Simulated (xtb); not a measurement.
# [BGePH6]+ (SMILES B[PH+][GeH3]): GFN2-xTB

What is the energy change on altering one bond length of [BGePH6]+ at GFN2-xTB? 

Program for the calculation: xtb 6.7.1.

### Step 1. The molecule

[BGePH6]+: 9 atoms, total charge +1, spin state doublet. As SMILES, `B[PH+][GeH3]`. Geometry: a GFN2-xTB relaxation, a rough one for these elements and not checked as a minimum.

Bond lengths: B1–P2 1.836 Å, P2–Ge3 2.341 Å, B1–H4 1.166 Å, B1–H5 1.165 Å, P2–H6 1.391 Å, Ge3–H7 1.497 Å, Ge3–H8 1.493 Å, Ge3–H9 1.491 Å. Some angles: B1–P2–Ge3 130.1°, B1–P2–H6 116.6°, Ge3–P2–H6 113.2°, P2–B1–H4 119.0°, P2–B1–H5 119.9°, P2–Ge3–H7 103.9°, P2–Ge3–H8 105.3°, P2–Ge3–H9 105.2°, H4–B1–H5 121.2°, H7–Ge3–H8 112.6°.

### Step 2. Energy and forces at GFN2-xTB

input.xyz

```xyz
9

B     -0.85796000     1.09557000    -1.51948000
P      0.13445000     0.75130000    -0.01379000
Ge     0.50230000    -1.26297000     1.12005000
H     -1.17755000     0.20518000    -2.20104000
H     -1.17527000     2.18823000    -1.76758000
H      0.85924000     1.81618000     0.51138000
H      1.56090000    -1.94326000     0.30915000
H     -0.80402000    -1.98434000     1.07770000
H      0.95791000    -0.86590000     2.48361000
```

Command:

```bash
$ xtb input.xyz --grad --json --chrg 1 --uhf 1 --gfn 2 --parallel 1 > out.txt
```

What it wrote (excerpt; [...] marks lines left out):

```text
* xtb version 6.7.1
[...]
          :  # basis functions                  30          :
[...]
          :  # electrons                        17          :
[...]
          :  Hamiltonian                  GFN2-xTB          :
[...]
          :  net charge                          1          :
          :  unpaired electrons                  1          :
[...]
   *** convergence criteria satisfied after 14 iterations ***
[...]
         ::                     SUMMARY                     ::
         :::::::::::::::::::::::::::::::::::::::::::::::::::::
         :: total energy              -8.248291442628 Eh    ::
         :: gradient norm              0.000738947224 Eh/a0 ::
         :: HOMO-LUMO gap              3.093263452785 eV    ::
         ::.................................................::
         :: SCC energy                -8.317751392591 Eh    ::
         :: -> isotropic ES            0.103455557974 Eh    ::
         :: -> anisotropic ES         -0.009567539034 Eh    ::
         :: -> anisotropic XC          0.002900184016 Eh    ::
         :: -> dispersion             -0.003770702907 Eh    ::
         :: repulsion energy           0.069459949963 Eh    ::
         :: add. restraining           0.000000000000 Eh    ::
         :: total charge               1.000000000000 e     ::
         :::::::::::::::::::::::::::::::::::::::::::::::::::::
[...]
         9        1.0000           -0.5645702             -15.3627 (HOMO)
        10                         -0.4508948             -12.2695 (LUMO)
[...]
     #   Z          covCN         q      C6AA      α(0)
     1   5          2.837     0.191    18.374     7.158
     2  15          2.871     0.296   147.854    21.851
     3  32          3.755     0.096   169.830    23.392
     4   1          0.940     0.013     2.840     2.635
     5   1          0.941     0.014     2.825     2.628
     6   1          0.977     0.140     1.455     1.885
     7   1          0.939     0.085     1.927     2.171
     8   1          0.939     0.083     1.948     2.182
     9   1          0.940     0.082     1.960     2.189
[...]
     #   Z sym  total        # sym  WBO       # sym  WBO       # sym  WBO
 ---------------------------------------------------------------------------
     1   5      3.196 --     2      1.125     5      0.965     4      0.958
     2  15      3.057 --     1      1.125     6      0.879     3      0.826
     3  32      3.423 --     2      0.826     9      0.825     8      0.819
                             7      0.805
     4   1      1.000 --     1      0.958
     5   1      0.998 --     1      0.965
     6   1      0.980 --     2      0.879
     7   1      0.991 --     3      0.805
     8   1      0.993 --     3      0.819
     9   1      0.992 --     3      0.825
 ---------------------------------------------------------------------------
[...]
molecular dipole:
                 x           y           z       tot (Debye)
 q only:        0.297       0.375       0.283
   full:        0.436       0.330       0.466       1.826
molecular quadrupole (traceless):
[...]
          | TOTAL ENERGY               -8.248291442628 Eh   |
          | GRADIENT NORM               0.000738947224 Eh/α |
          | HOMO-LUMO GAP               3.093263452785 eV   |
           -------------------------------------------------
[...]
```

Standard error:

```text
normal termination of xtb
```

Run time: 0.03 s. Hardware: 1 thread of Arm Neoverse N1, shared host.

### Step 3. The distorted shape

geom.xyz

```xyz
9
BGeH6P
B     -0.99463200     0.97645900    -1.92851500
P     -0.00222200     0.63218900    -0.42282500
Ge     0.36562800    -1.38208100     0.71101500
H     -1.31422200     0.08606900    -2.61007500
H     -1.31194200     2.06911900    -2.17661500
H      0.72256800     1.69706900     0.10234500
H      1.42422800    -2.06237100    -0.09988500
H     -0.94069200    -2.10345100     0.66866500
H      0.95791000    -0.86590000     2.48361000
```

Command:

```bash
$ xtb geom.xyz --grad --chrg 1 -u 1 --json --gfn 2 -P 1 > out.txt
```

What it wrote (excerpt; [...] marks lines left out):

```text
* xtb version 6.7.1
[...]
          :  # basis functions                  30          :
[...]
          :  # electrons                        17          :
[...]
          :  Hamiltonian                  GFN2-xTB          :
[...]
          :  net charge                          1          :
          :  unpaired electrons                  1          :
[...]
   *** convergence criteria satisfied after 15 iterations ***
[...]
         ::                     SUMMARY                     ::
         :::::::::::::::::::::::::::::::::::::::::::::::::::::
         :: total energy              -8.221939679845 Eh    ::
         :: gradient norm              0.062522304211 Eh/a0 ::
         :: HOMO-LUMO gap              3.051370082199 eV    ::
         ::.................................................::
         :: SCC energy                -8.284635446188 Eh    ::
         :: -> isotropic ES            0.100754475023 Eh    ::
         :: -> anisotropic ES         -0.009107289518 Eh    ::
         :: -> anisotropic XC          0.004244207017 Eh    ::
         :: -> dispersion             -0.004149869597 Eh    ::
         :: repulsion energy           0.062695766343 Eh    ::
         :: add. restraining           0.000000000000 Eh    ::
         :: total charge               1.000000000000 e     ::
         :::::::::::::::::::::::::::::::::::::::::::::::::::::
[...]
         9        1.0000           -0.5645497             -15.3622 (HOMO)
        10                         -0.4524139             -12.3108 (LUMO)
[...]
     #   Z          covCN         q      C6AA      α(0)
     1   5          2.837     0.194    18.334     7.151
     2  15          2.871     0.285   148.319    21.885
     3  32          3.168     0.136   203.362    27.229
     4   1          0.940     0.011     2.870     2.649
     5   1          0.941     0.014     2.822     2.626
     6   1          0.977     0.136     1.488     1.906
     7   1          0.939     0.091     1.867     2.136
     8   1          0.939     0.087     1.904     2.157
     9   1          0.353     0.046     5.154     4.085
[...]
          | TOTAL ENERGY               -8.221939679845 Eh   |
          | GRADIENT NORM               0.062522304211 Eh/α |
          | HOMO-LUMO GAP               3.051370082199 eV   |
           -------------------------------------------------
[...]
```

Standard error:

```text
normal termination of xtb
```

Wall time 0.03 s (1 thread of Arm Neoverse N1, shared host).

### Step 4. Results

At GFN2-xTB:

```
                                                          quantity          value
                                         first shape: total energy    -8.24829 Eh
                          first shape: HOMO energy (partly filled)      -15.36 eV
                                          first shape: LUMO energy      -12.27 eV
                                    first shape: dispersion energy   -9.90 kJ/mol
                             first shape: largest force on an atom     0.019 eV/Å
                       first shape: mean polarisability (D4 model)     66.1 bohr³
                                     distorted shape: total energy    -8.22194 Eh
                      distorted shape: HOMO energy (partly filled)      -15.36 eV
                                      distorted shape: LUMO energy      -12.31 eV
                                distorted shape: dispersion energy  -10.90 kJ/mol
                         distorted shape: largest force on an atom     2.273 eV/Å
                   distorted shape: mean polarisability (D4 model)     71.8 bohr³
energy change with the Ge3–H9 bond stretched from 1.491 to 1.939 Å       0.717 eV
```

With the Ge3–H9 bond stretched from 1.491 to 1.939 Å the energy rises by 0.72 eV (69.2 kJ/mol). Mulliken charges (first shape) run from +0.01 on H4 to +0.30 on P2.
